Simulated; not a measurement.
# CsNi3: a trial structure relaxed, part 2 of 2

Where does CsNi3 go from the start given, A15 type (Pm-3n, No. 223)?

DFT PBE, scalar-relativistic, plane waves, PAW.

## (3) Rough relaxation on the coarse mesh (candidate A)

Input file input.yaml:

```yaml
crystal:
  lattice:
    - [5.3683061815, 0.0, 0.0]
    - [0.0, 5.3683061815, 0.0]
    - [0.0, 0.0, 5.3683061815]
  atoms:
    - { symbol: Cs, position: [0.0, 0.0, 0.0] }
    - { symbol: Cs, position: [0.5, 0.5, 0.5] }
    - { symbol: Ni, position: [0.0, 0.5, 0.25], spin: 0.32 }
    - { symbol: Ni, position: [0.0, 0.5, 0.75], spin: 0.32 }
    - { symbol: Ni, position: [0.25, 0.0, 0.5], spin: 0.32 }
    - { symbol: Ni, position: [0.75, 0.0, 0.5], spin: 0.32 }
    - { symbol: Ni, position: [0.5, 0.75, 0.0], spin: 0.32 }
    - { symbol: Ni, position: [0.5, 0.25, 0.0], spin: 0.32 }
basis:
  ecutwfc: 420
kpoints:
  mp_grid: { grid: [4, 4, 4] }
hamiltonian:
  xc: pbe
scf:
  occupations: { method: gaussian, width: 0.1 }
  lower_state_search: "off"
output:
  forces: true
  stress: true
  eigenvalues: true
  populations: true
magnetization:
  spin_polarized: true
relax:
  adjacent_minimum: "off"
  f_tol: 0.04
  max_steps: 70
  cell: { stress_tol: 0.4 }
```

Started as:

```sh
dft run input.yaml --threads 1 --pin off --max-ram 2560MiB --backend cpu --events-out ev --progress --plain --runs-dir out
```

What it wrote:

```text
Warning: RAYON_NUM_THREADS=1 ignored (pool sized by the plan → 1); use --threads N
Engine: dft, x86_64-unknown-linux-gnu
Pseudopotentials: kind: paw
Pseudopotential: Cs, paw, valence charge 9, recommended cutoff 420 eV (normal), Cs.paw
Pseudopotential: Ni, paw, valence charge 18, recommended cutoff 420 eV (normal), Ni.paw
Functional definition: PBE
  parameter kappa = 0.804
  parameter beta = 0.06672455060314922
  exchange = pbe_x(kappa = kappa, mu = beta*pi^2/3)
  correlation = pbe_c(beta = beta)
Crystal: 8 atoms, lattice volume = 154.708 Å³
Basis set: ecut = 420 eV, 2969 PW (Γ), exchange–correlation on 72×72×72 points (8 copies of the dense FFT grid, shifted against one another)
Bands: 77, of which v1, the nominal top of the filled ones, is band 63 counted from 1 (62 counted from 0)
Symmetry: 48 space group operations
Space group: Pm-3n (ITA 223), of the structure as read, at distance tolerance 5.4e-5 Å
Magnetic group: BNS 223.104 (UNI 1606), of the structure as read, at distance tolerance 5.4e-5 Å
k-points: 10 of 64
Non-local potential: Cs, projectors of the file, l = 0: 3, l = 1: 2, l = 2: 2, l = 3: 2
Non-local potential: Ni, projectors of the file, l = 0: 3, l = 1: 2, l = 2: 3, l = 3: 1
PAW form: soft (Blöchl's): semilocal exchange-correlation on the pseudo side does not see the compensation charge
PAW one-centre angular grid: Cs, 194 points (default); XC on 64 Gauss nodes
PAW one-centre angular grid: Ni, 590 points (default); XC on 64 Gauss nodes
Initial density: superposition of atomic densities (chi_scale 0.1, normalization cell, long waves kept (reshape's long-wave potential 0.00 eV rms))
Starting moments: Σ|m| = 1.92 μB on 6 of 8 sites
Initial wavefunctions: pseudopotential atomic-orbital guess
Functional: x = pbe(κ = 0.804, μ = 0.2195149727645171), c = pbe(β = 0.06672455060314922)
SCF iter   1: F=—  HF=-46368.850527 eV  |F-HF|=—  |Δ(HF+E_count)|=         —  Δρ=6.14e-2 (↑3.63e-2 ↓6.14e-2)  dr2=1.16e1  dr2_m=2.47e-1  M=0.788 μB ∫|m|=1.002 μB  β_m=0.30  ethr=3.10e-3  ⟨swp⟩=5.3  Hψ=5480  notcnv=0  defer=7
preconditioner: auto → Kerker (q_TF=auto, 2.637 Å⁻¹)  [metal: Δε(μ)=0.096 eV  Ē_g=6.885 eV  σ=0.100 eV  W_gap=0.48  n_scr=56 (ndim 8)  ℏωp=26.4 eV  f_vac=0.000  D(μ)=10.34/eV (n_scr^D=92)]
spin=Collinear: Kerker preconditioning applied to the charge; magnetization (m = ρ↑ − ρ↓) channel mixes plain (no charge-response kernel on spin).
SCF iter   2: F=—  HF=-46368.523908 eV  |F-HF|=—  |Δ(HF+E_count)|=   3.27e-1  Δρ=1.67e-2 (↑1.20e-2 ↓1.67e-2)  dr2=4.98e-1  dr2_m=1.38e-2  M=1.513 μB ∫|m|=1.661 μB  β_m=1.00  ethr=3.10e-3  ⟨swp⟩=3.0  Hψ=2595  notcnv=0  defer=134
SCF iter   3: F=—  HF=-46368.402928 eV  |F-HF|=—  |Δ(HF+E_count)|=   1.21e-1  Δρ=1.79e-2 (↑1.04e-2 ↓1.79e-2)  dr2=1.39e0  dr2_m=2.69e-2  M=1.166 μB ∫|m|=1.426 μB  β_m=0.30  ethr=3.95e-4  ⟨swp⟩=2.1  Hψ=2561  notcnv=0  defer=119
SCF iter   4: F=—  HF=-46368.163184 eV  |F-HF|=—  |Δ(HF+E_count)|=   2.40e-1  Δρ=7.42e-3 (↑5.24e-3 ↓7.42e-3)  dr2=7.80e-2  dr2_m=2.87e-3  M=1.375 μB ∫|m|=1.630 μB  β_m=1.00  ethr=3.95e-4  ⟨swp⟩=2.9  Hψ=2400  notcnv=0  defer=119
SCF iter   5: F=—  HF=-46368.222478 eV  |F-HF|=—  |Δ(HF+E_count)|=   5.93e-2  Δρ=4.64e-3 (↑3.50e-3 ↓4.64e-3)  dr2=4.81e-2  dr2_m=1.90e-3  M=1.408 μB ∫|m|=1.685 μB  β_m=1.00  ethr=6.19e-5  ⟨swp⟩=2.1  Hψ=2641  notcnv=0  defer=115
SCF iter   6: F=—  HF=-46368.244922 eV  |F-HF|=—  |Δ(HF+E_count)|=   2.24e-2  Δρ=5.15e-3 (↑3.01e-3 ↓5.15e-3)  dr2=7.08e-2  dr2_m=1.98e-3  M=1.467 μB ∫|m|=1.753 μB  β_m=1.00  ethr=3.82e-5  ⟨swp⟩=2.0  Hψ=1984  notcnv=0  defer=115
SCF iter   7: F=—  HF=-46368.241295 eV  |F-HF|=—  |Δ(HF+E_count)|=   3.63e-3  Δρ=1.78e-3 (↑1.12e-3 ↓1.78e-3)  dr2=7.54e-3  dr2_m=1.87e-4  M=1.436 μB ∫|m|=1.733 μB  β_m=0.30  ethr=3.82e-5  ⟨swp⟩=2.0  Hψ=2210  notcnv=0  defer=115
SCF iter   8: F=—  HF=-46368.244872 eV  |F-HF|=—  |Δ(HF+E_count)|=   3.58e-3  Δρ=1.55e-3 (↑1.42e-3 ↓1.55e-3)  dr2=7.86e-3  dr2_m=2.38e-5  M=1.443 μB ∫|m|=1.744 μB  β_m=1.00  ethr=5.98e-6  ⟨swp⟩=1.0  Hψ=1425  notcnv=0  defer=115
SCF iter   9: F=—  HF=-46368.250678 eV  |F-HF|=—  |Δ(HF+E_count)|=   5.81e-3  Δρ=9.21e-4 (↑9.21e-4 ↓4.67e-4)  dr2=1.88e-3  dr2_m=1.00e-4  M=1.452 μB ∫|m|=1.758 μB  β_m=1.00  ethr=5.98e-6  ⟨swp⟩=2.0  Hψ=2033  notcnv=0  defer=115
SCF iter  10: F=—  HF=-46368.250932 eV  |F-HF|=—  |Δ(HF+E_count)|=   2.54e-4  Δρ=6.47e-4 (↑6.47e-4 ↓2.16e-4)  dr2=5.67e-4  dr2_m=1.24e-4  M=1.466 μB ∫|m|=1.776 μB  β_m=1.00  ethr=1.49e-6  ⟨swp⟩=1.0  Hψ=1425  notcnv=0  defer=115
SCF iter  11: F=—  HF=-46368.250998 eV  |F-HF|=—  |Δ(HF+E_count)|=   6.58e-5  Δρ=5.55e-4 (↑5.55e-4 ↓1.80e-4)  dr2=4.78e-4  dr2_m=6.87e-5  M=1.476 μB ∫|m|=1.789 μB  β_m=1.00  ethr=4.50e-7  ⟨swp⟩=2.0  Hψ=2132  notcnv=0  defer=115
SCF iter  12: F=—  HF=-46368.251316 eV  |F-HF|=—  |Δ(HF+E_count)|=   3.18e-4  Δρ=3.66e-4 (↑2.13e-4 ↓3.66e-4)  dr2=2.23e-5  dr2_m=1.18e-4  M=1.490 μB ∫|m|=1.806 μB  β_m=1.00  ethr=3.79e-7  ⟨swp⟩=2.2  Hψ=2075  notcnv=0  defer=115
SCF iter  13: F=—  HF=-46368.251428 eV  |F-HF|=—  |Δ(HF+E_count)|=   1.12e-4  Δρ=2.51e-4 (↑1.52e-4 ↓2.51e-4)  dr2=9.37e-6  dr2_m=5.40e-5  M=1.499 μB ∫|m|=1.818 μB  β_m=1.00  ethr=1.77e-8  ⟨swp⟩=2.1  Hψ=2041  notcnv=0  defer=115
SCF iter  14: F=—  HF=-46368.251570 eV  |F-HF|=—  |Δ(HF+E_count)|=   1.42e-4  Δρ=1.95e-4 (↑1.95e-4 ↓1.09e-4)  dr2=1.50e-5  dr2_m=3.01e-5  M=1.505 μB ∫|m|=1.827 μB  β_m=1.00  ethr=7.43e-9  ⟨swp⟩=2.0  Hψ=2462  notcnv=0  defer=115
SCF iter  15: F=—  HF=-46368.251711 eV  |F-HF|=—  |Δ(HF+E_count)|=   1.41e-4  Δρ=2.18e-4 (↑1.34e-4 ↓2.18e-4)  dr2=6.52e-6  dr2_m=4.21e-5  M=1.513 μB ∫|m|=1.837 μB  β_m=1.00  ethr=7.43e-9  ⟨swp⟩=2.1  Hψ=2661  notcnv=0  defer=115
SCF iter  16: F=—  HF=-46368.251796 eV  |F-HF|=—  |Δ(HF+E_count)|=   8.51e-5  Δρ=2.03e-4 (↑1.02e-4 ↓2.03e-4)  dr2=1.06e-5  dr2_m=3.01e-5  M=1.520 μB ∫|m|=1.846 μB  β_m=0.30  ethr=5.18e-9  ⟨swp⟩=2.0  Hψ=2030  notcnv=0  defer=115
Mixer restart at iter 16: flushing history
spin-set hold released at iteration 16 (site moments' squared step at or under half its running peak, from the soft ceiling on): the magnetisation degrees of freedom join the quasi-Newton model from the next iteration; the mixer history was flushed
SCF iter  17: F=—  HF=-46368.251921 eV  |F-HF|=—  |Δ(HF+E_count)|=   1.25e-4  Δρ=2.34e-4 (↑1.96e-4 ↓2.34e-4)  dr2=3.94e-6  dr2_m=6.11e-5  M=1.524 μB ∫|m|=1.852 μB  β_m=0.57  ethr=5.18e-9  ⟨swp⟩=2.0  Hψ=2622  notcnv=0  defer=115
SCF iter  18: F=—  HF=-46368.252123 eV  |F-HF|=—  |Δ(HF+E_count)|=   2.02e-4  Δρ=5.38e-4 (↑1.48e-4 ↓5.38e-4)  dr2=1.55e-4  dr2_m=1.63e-4  M=1.544 μB ∫|m|=1.877 μB  β_m=0.57  ethr=3.13e-9  ⟨swp⟩=2.0  Hψ=2724  notcnv=0  defer=115
SCF iter  19: F=—  HF=-46368.252175 eV  |F-HF|=—  |Δ(HF+E_count)|=   5.21e-5  Δρ=3.12e-4 (↑3.12e-4 ↓1.66e-4)  dr2=3.50e-5  dr2_m=7.21e-5  M=1.554 μB ∫|m|=1.893 μB  β_m=0.91  ethr=3.13e-9  ⟨swp⟩=2.6  Hψ=2983  notcnv=0  defer=115
SCF iter  20: F=—  HF=-46368.252212 eV  |F-HF|=—  |Δ(HF+E_count)|=   3.72e-5  Δρ=1.07e-4 (↑1.07e-4 ↓3.76e-5)  dr2=1.22e-5  dr2_m=4.24e-6  M=1.570 μB ∫|m|=1.915 μB  β_m=0.96  ethr=3.13e-9  ⟨swp⟩=2.0  Hψ=2707  notcnv=0  defer=115
SCF iter  21: F=—  HF=-46368.252214 eV  |F-HF|=—  |Δ(HF+E_count)|=   2.21e-6  Δρ=1.31e-5 (↑1.10e-5 ↓1.31e-5)  dr2=4.20e-8  dr2_m=1.73e-7  M=1.576 μB ∫|m|=1.923 μB  β_m=0.98  ethr=3.13e-9  ⟨swp⟩=2.5  Hψ=2428  notcnv=0  defer=115
SCF iter  22: F=—  HF=-46368.252215 eV  |F-HF|=—  |Δ(HF+E_count)|=   1.88e-7  Δρ=7.21e-6 (↑4.10e-6 ↓7.21e-6)  dr2=1.21e-7  dr2_m=7.39e-9  M=1.577 μB ∫|m|=1.925 μB  β_m=0.98  ethr=3.33e-11  ⟨swp⟩=10.2  Hψ=7118  notcnv=0
SCF iter  23: F=-46368.252215 eV  HF=-46368.252215 eV  |F-HF|=5.48e-8  |Δ(HF+E_count)|=   2.40e-9  Δρ=5.32e-6 (↑2.82e-6 ↓5.32e-6)  dr2=6.30e-8  dr2_m=2.87e-9  M=1.577 μB ∫|m|=1.925 μB  ethr=3.33e-11  ⟨swp⟩=1.9  Hψ=4775  notcnv=0
SCF 1 converged in 23 iterations: F = -46368.252215 eV  dr2 = 6.30e-8
relax step   1: F+E_penalty+E_count = -46368.25221459 eV  Δ(F+E_penalty+E_count) = +0.000e0 eV  max|allowed force component| = 3.574e-17 eV/Å  Δτ_max = 0.0000 Å  P = -5.639 GPa  Ω = 154.708 Å³  (23 SCF iters, dr2 threshold 1.00e-7 eV, accepted)
[... 31 lines left out ...]
relax step   2: F+E_penalty+E_count = -46368.73477591 eV  Δ(F+E_penalty+E_count) = -4.826e-1 eV  max|allowed force component| = 6.361e-17 eV/Å  Δτ_max = 0.0000 Å  P = -0.815 GPa  Ω = 133.807 Å³  energy of the carried Pulay correction = +3.801e-3 eV  (16 SCF iters, dr2 threshold 8.00e-7 eV, accepted)
[... 20 lines left out ...]
relax step   3: F+E_penalty+E_count = -46368.73872930 eV  Δ(F+E_penalty+E_count) = -3.953e-3 eV  max|allowed force component| = 5.911e-17 eV/Å  Δτ_max = 0.0000 Å  P = +0.493 GPa  Ω = 130.825 Å³  energy of the carried Pulay correction = +4.389e-3 eV  (11 SCF iters, dr2 threshold 8.00e-7 eV, accepted)
[... 24 lines left out ...]
relax step   4: F+E_penalty+E_count = -46368.74014410 eV  Δ(F+E_penalty+E_count) = -1.415e-3 eV  max|allowed force component| = 6.477e-17 eV/Å  Δτ_max = 0.0000 Å  P = +0.003 GPa  Ω = 131.883 Å³  energy of the carried Pulay correction = +4.179e-3 eV  (11 SCF iters, dr2 threshold 6.08e-7 eV, accepted)
[... 13 lines left out ...]
relax step   5: F+E_penalty+E_count = -46368.73298927 eV  Δ(F+E_penalty+E_count) = +7.155e-3 eV  max|allowed force component| = 8.558e-17 eV/Å  Δτ_max = 0.0000 Å  P = +0.033 GPa  Ω = 131.883 Å³  stress off target by 3.30e-2 GPa  SCF on the basis re-selected at this cell (its energy is not comparable with the rows above)  (7 SCF iters)
basis re-selected at this cell: Δ(F+E_penalty+E_count) = +7.155e-3 eV, ΔP = +0.030 GPa vs the last step (what re-selecting the basis moved, of the pressure what is left beyond the Pulay correction that the steps carried, after the strain that the cell walked since its last selection, with what the two solves' SCF thresholds leave and, on support functions, any second-order correction that the steps lacked; it is no measure of the basis error at this ecutwfc). This SCF's stress stands 3.30e-2 GPa from its target on what of the cell is left free (relax.cell.stress_tol is 4.00e-1 GPa) and its largest allowed force component is 8.56e-17 eV/Å (relax.f_tol is 4.00e-2 eV/Å): within both
SCF converged after 7 iterations
Magnetization: -0.0001 μB (62.9999 up, 63.0001 down)
Absolute magnetization: 0.0001 μB (∫|ρ↑−ρ↓|, with the PAW one-centre terms)
Spin contamination: 0.0000 ħ² per cell (⟨S²⟩ above its minimum at these occupations)
Per-site moments (μB) at R_I (Å): [(3.3384078810331724e-7, 1.1737584171266477), (3.338407881116495e-7, 1.1737584171266477), (-1.938540692816633e-5, 1.0498414439430952), (-1.938540692851621e-5, 1.0498414439430952), (-1.9385406927837297e-5, 1.0498414439430952), (-1.93854069279082e-5, 1.0498414439430952), (-1.9385406928330846e-5, 1.0498414439430952), (-1.938540692814315e-5, 1.0498414439430952)]
Free energy (F): -46368.732989 eV
Harris-Foulkes:  -46368.732989 eV  (|F-HF|=6.40e-10)
Internal energy: -46368.678891 eV  (E = F + TS)
E sigma→0 (E₀):  -46368.705940 eV
Entropy (-TS):   -0.054098 eV (-6.762 meV/atom)
Fermi energy:    13.751614 eV
--- Per-component energies (eV) ---
  E_band       = -2017.578034
  E_kinetic    = 2002.906670
  E_local      = -25862.409804  (includes V_loc(G=0)·N_el)
  E_nonlocal   = 3945.839899
  E_hartree    = 11051.885598
  E_xc         = -849.707419
  E_vxc        = -899.501197  (∫ρ·V_xc dr)
  E_paw        = -19974.670884  (= ΣΔE_a)
  E_vpaw       = -3308.182321  (= ΣTr[D̂ρ^β])
  E_aug_tail   = 0.003078  (compensation charges beyond the density's cutoff)
  E_ewald      = -16682.526029
  E_smearing   = -0.054098  (= −TS)
  E_closure    = 0.000000  (closes the sum)
  Σ components = -46368.732989   (vs F -46368.732989, Δ=0.00e0)
--- Forces (eV/Å), atoms counted from 1 ---
  atom   1  Cs    -0.00000000    -0.00000000    -0.00000000
  atom   2  Cs    -0.00000000    -0.00000000     0.00000000
  atom   3  Ni     0.00000000    -0.00000000    -0.00000000
  atom   4  Ni    -0.00000000     0.00000000    -0.00000000
  atom   5  Ni     0.00000000     0.00000000     0.00000000
  atom   6  Ni    -0.00000000    -0.00000000    -0.00000000
  atom   7  Ni     0.00000000    -0.00000000     0.00000000
  atom   8  Ni    -0.00000000     0.00000000    -0.00000000
  max |Σ_I F_I| component: 5.55e-17 eV/Å
--- Stress (GPa, compression-positive) ---
        0.033015      -0.000000      -0.000000
       -0.000000       0.033015      -0.000000
       -0.000000      -0.000000       0.033015
  P = ⅓ Tr σ = 0.0330 GPa (0.330 kbar)
--- Band table (eV; the first three rows and the last of 20) ---
  k-point 0 ↑: bands = ["-88.4320", "-88.4308", "-88.4308", "-88.4227", "-88.4227", "-88.4227", "-49.0005", "-49.0005", "-48.9964", "-48.9065", "-48.9065", "-48.9065", "-48.8282", "-48.8282", "-48.8282", "-48.8180", "-48.8180", "-48.8180", "-48.8159", "-48.8159", "-48.8159", "-48.8130", "-48.8130", "-48.8130", "-8.1375", "-7.9280", "4.1497", "4.1497", "4.1497", "4.8330", "4.8330", "4.8330", "9.0552", "10.4251", "10.4251", "11.6755", "11.6755", "11.6755", "11.9798", "12.1679", "12.1827", "12.1827", "12.1827", "12.4011", "12.4011", "12.9898", "13.1091", "13.1091", "13.1091", "13.2240", "13.2240", "13.2927", "13.2927", "13.2927", "13.4754", "13.4754", "13.4754", "13.4754", "13.4754", "13.5021", "13.5021", "13.5021", "13.6086", "13.6086", "13.6086", "16.9001", "16.9001", "17.0959", "17.0959", "17.0959", "17.8920", "17.8920", "17.8920", "19.5203", "19.5203", "19.5203", "19.5774"]
[... 3 lines left out ...]
--- Relaxed structure (4 steps of the walk, 4 accepted, 1 SCFs on fresh bases) ---
  F+E_penalty+E_count = -46368.73298927 eV   max|allowed force component| = 8.558e-17 eV/Å   (the final SCF, on the basis selected at the relaxed cell)
  cell:  # Å, volume = 131.8831 Å³
    - [5.090140334269552, 9.30866139787164e-34, 3.209883240645393e-34]
    - [4.172848212839011e-34, 5.090140334269552, 0.0]
    - [-7.0617431294198645e-34, 5.135813185032629e-34, 5.090140334269552]
  atoms:
    - { symbol: Cs, position: [-5.216958632341944e-34, 6.057800818786742e-34, 2.008678556507014e-36] }
    - { symbol: Cs, position: [0.49999999999999994, 0.49999999999999994, 0.49999999999999994] }
    - { symbol: Ni, position: [1.8685381920995504e-34, 0.49999999999999994, 0.24999999999999997] }
    - { symbol: Ni, position: [1.3901924149220655e-34, 0.49999999999999994, 0.7499999999999999] }
    - { symbol: Ni, position: [0.24999999999999997, -3.479218113689363e-34, 0.49999999999999994] }
    - { symbol: Ni, position: [0.7499999999999999, 5.728938096977221e-34, 0.49999999999999994] }
    - { symbol: Ni, position: [0.49999999999999994, 0.7499999999999999, -1.6242268234825339e-34] }
    - { symbol: Ni, position: [0.49999999999999994, 0.24999999999999997, 2.082952949642974e-34] }
--- Löwdin populations: 8 sites ---
  site symbol       q [e]    m [muB]
     0     Cs      8.1089    -0.0000
     1     Cs      8.1089    -0.0000
     2     Ni     17.9076    -0.0000
     3     Ni     17.9076    -0.0000
     4     Ni     17.9076    -0.0000
     5     Ni     17.9076    -0.0000
     6     Ni     17.9076    -0.0000
     7     Ni     17.9076    -0.0000
  spilling = 0.018543 (of n_electrons = 126.000000)
```

It took 85 s on 1 thread of Intel Xeon 6975P-C (Granite Rapids), shared host; peak memory 0.62 GiB.

The steps of the relaxation:

| step | energy from step 1 (eV/cell) | largest force component (eV/Å) | pressure (GPa) | volume (Å³) |
| --- | --- | --- | --- | --- |
| 1 | 0.0000 | 0.0000 | -5.64 | 154.71 |
| 2 | -0.4826 | 0.0000 | -0.82 | 133.81 |
| 3 | -0.4865 | 0.0000 | 0.49 | 130.82 |
| 4 | -0.4879 | 0.0000 | 0.00 | 131.88 |
| 5 | -0.4808 | 0.0000 | 0.03 | 131.88 |

Step 1 is the start. Step 5 repeats the geometry before it on a plane-wave basis chosen anew for that cell, so its energy need not be comparable with the rows above.

|  | before | after | change |
| --- | --- | --- | --- |
| a (Å) | 5.368 | 5.090 | -5.2 % |
| b (Å) | 5.368 | 5.090 | -5.2 % |
| c (Å) | 5.368 | 5.090 | -5.2 % |
| volume (Å³/atom) | 19.34 | 16.49 | -14.8 % |
| shortest distance (Å) | 2.684 | 2.545 | -5.2 % |
| space group (0.01 Å) | Pm-3n | Pm-3n | same |

Forces and stress were held to the start's 48 operations: a distortion of lower symmetry was not tested.

By site:

```
atom  Löwdin electrons
 Cs1              8.11
 Cs2              8.11
 Ni3             17.91
 Ni4             17.91
 Ni5             17.91
 Ni6             17.91
 Ni7             17.91
 Ni8             17.91
```

The Löwdin counts miss 2.34 of the 126 electrons, which the atomic orbitals do not span, so they are no charges.

## (4) The relaxation (candidate A)

Input file input.yaml:

```yaml
crystal:
  lattice:
    - [5.0901403343, 0.0, 0.0]
    - [0.0, 5.0901403343, 0.0]
    - [0.0, 0.0, 5.0901403343]
  atoms:
    - { symbol: Cs, position: [0.0, 0.0, 0.0] }
    - { symbol: Cs, position: [0.5, 0.5, 0.5] }
    - { symbol: Ni, position: [0.0, 0.5, 0.25] }
    - { symbol: Ni, position: [0.0, 0.5, 0.75] }
    - { symbol: Ni, position: [0.25, 0.0, 0.5] }
    - { symbol: Ni, position: [0.75, 0.0, 0.5] }
    - { symbol: Ni, position: [0.5, 0.75, 0.0] }
    - { symbol: Ni, position: [0.5, 0.25, 0.0] }
basis:
  ecutwfc: 420
kpoints:
  mp_grid: { grid: [8, 8, 8] }
hamiltonian:
  xc: pbe
scf:
  occupations: { method: gaussian, width: 0.1 }
output:
  forces: true
  stress: true
  eigenvalues: true
relax:
  adjacent_minimum: "off"
  f_tol: 0.01
  max_steps: 80
  cell: { stress_tol: 0.05 }
```

Started as:

```sh
dft run input.yaml --threads 1 --pin off --max-ram 2560MiB --backend cpu --events-out ev --progress --plain --runs-dir out
```

What it wrote, shortened:

```text
Warning: RAYON_NUM_THREADS=1 ignored (pool sized by the plan → 1); use --threads N
[...]
[... 4 set-up lines as earlier in the session ...]
[...]
Crystal: 8 atoms, lattice volume = 131.883 Å³
Basis set: ecut = 420 eV, 2553 PW (Γ), exchange–correlation on 72×72×72 points (8 copies of the dense FFT grid, shifted against one another)
Bands: 76, of which v1, the nominal top of the filled ones, is band 63 counted from 1 (62 counted from 0)
[... 1 set-up line as earlier in the session ...]
Space group: Pm-3n (ITA 223), of the structure as read, at distance tolerance 5.1e-5 Å
k-points: 35 of 512
[...]
SCF iter   1: F=—  HF=-46368.748902 eV  |F-HF|=—  |Δ(HF+E_count)|=         —  Δρ=1.06e-2  dr2=7.11e-2  ethr=1.77e-3  ⟨swp⟩=5.1  Hψ=9544  notcnv=0  defer=26
[...]
--- Band table (eV; the first three rows and the last of 35) ---
[...]
--- Relaxed structure (2 steps of the walk, 2 accepted, 1 SCFs on fresh bases) ---
  F+E_penalty+E_count = -46368.75122062 eV   max|allowed force component| = 1.763e-16 eV/Å   (the final SCF, on the basis selected at the relaxed cell)
  cell:  # Å, volume = 131.6605 Å³
    - [5.087274608106567, -5.0154425635084264e-37, -4.81482486096809e-35]
    - [-5.0154425635084264e-37, 5.087274608106567, 0.0]
    - [-3.209883240645393e-35, 0.0, 5.087274608106567]
  atoms:
    - { symbol: Cs, position: [4.709853536261526e-35, 2.1381552664618222e-35, 0.0] }
    - { symbol: Cs, position: [0.5, 0.5, 0.5] }
    - { symbol: Ni, position: [-7.587002558412918e-35, 0.5, 0.25] }
    - { symbol: Ni, position: [-5.06457053899252e-35, 0.5, 0.7500000000000001] }
    - { symbol: Ni, position: [0.25, 8.523061315619708e-35, 0.5] }
    - { symbol: Ni, position: [0.7500000000000001, 8.523061315619707e-35, 0.5] }
    - { symbol: Ni, position: [0.5, 0.7500000000000001, 6.681911775230489e-52] }
    - { symbol: Ni, position: [0.5, 0.25, -6.306080048550995e-36] }
```

It took 43 s on 1 thread of Intel Xeon 6975P-C (Granite Rapids), shared host; peak memory 0.62 GiB.

The steps of the relaxation:

| step | E - E(step 1) (eV/cell) | largest force component (eV/Å) | pressure (GPa) | volume (Å³) |
| --- | --- | --- | --- | --- |
| 1 | 0.0000 | 0.0000 | -0.11 | 131.88 |
| 2 | -0.0001 | 0.0000 | -0.01 | 131.66 |
| 3 | -0.0001 | 0.0000 | -0.01 | 131.66 |

Step 1 is the start. Step 3 repeats the geometry before it on a plane-wave basis chosen anew for that cell, so its energy need not be comparable with the rows above.

|  | before | after | change |
| --- | --- | --- | --- |
| a (Å) | 5.090 | 5.087 | -0.1 % |
| b (Å) | 5.090 | 5.087 | -0.1 % |
| c (Å) | 5.090 | 5.087 | -0.1 % |
| volume (Å³/atom) | 16.49 | 16.46 | -0.2 % |
| shortest distance (Å) | 2.545 | 2.544 | -0.1 % |
| space group (0.01 Å) | Pm-3n | Pm-3n | same |

Forces and stress were held to the start's 48 operations: a distortion of lower symmetry was not tested.

## (5) Ranking

What follows sums up all 2 parts.

Formation energies count from the elements, computed with the same settings in runs not shown here.

Rows marked E are candidates relaxed earlier by the same steps.

| candidate | start | space group at the end | atoms | volume (Å³/atom) | energy above the lowest (meV/atom) | gap on the mesh (eV) | formation energy (eV/atom) | largest moment (μB) |
| --- | --- | --- | --- | --- | --- | --- | --- | --- |
| E2 | BiF3 (D0_3) type (Fm-3m, No. 225) | Fm-3m | 4 | 16.48 | 0.0 | 0.00 | +1.296 | 0.27 |
| E1 | Cu3Au (L1_2) type (Pm-3m, No. 221) | Pm-3m | 4 | 16.45 | 7.9 | 0.00 | +1.304 | 0.40 |
| A | A15 type (Pm-3n, No. 223) | Pm-3n | 8 | 16.46 | 95.0 | 0.00 | +1.391 | 0.00 |

In words: E2 (Fm-3m) is lowest, 8 meV/atom under E1. The ranking holds among these candidates alone. The lowest formation energy here, +1.30 eV/atom, is positive, so the elements lie lower than the structures tried; another structure of the compound can lie lower. Some metallic runs here have no spin polarisation while others do, so their energies compare only roughly.
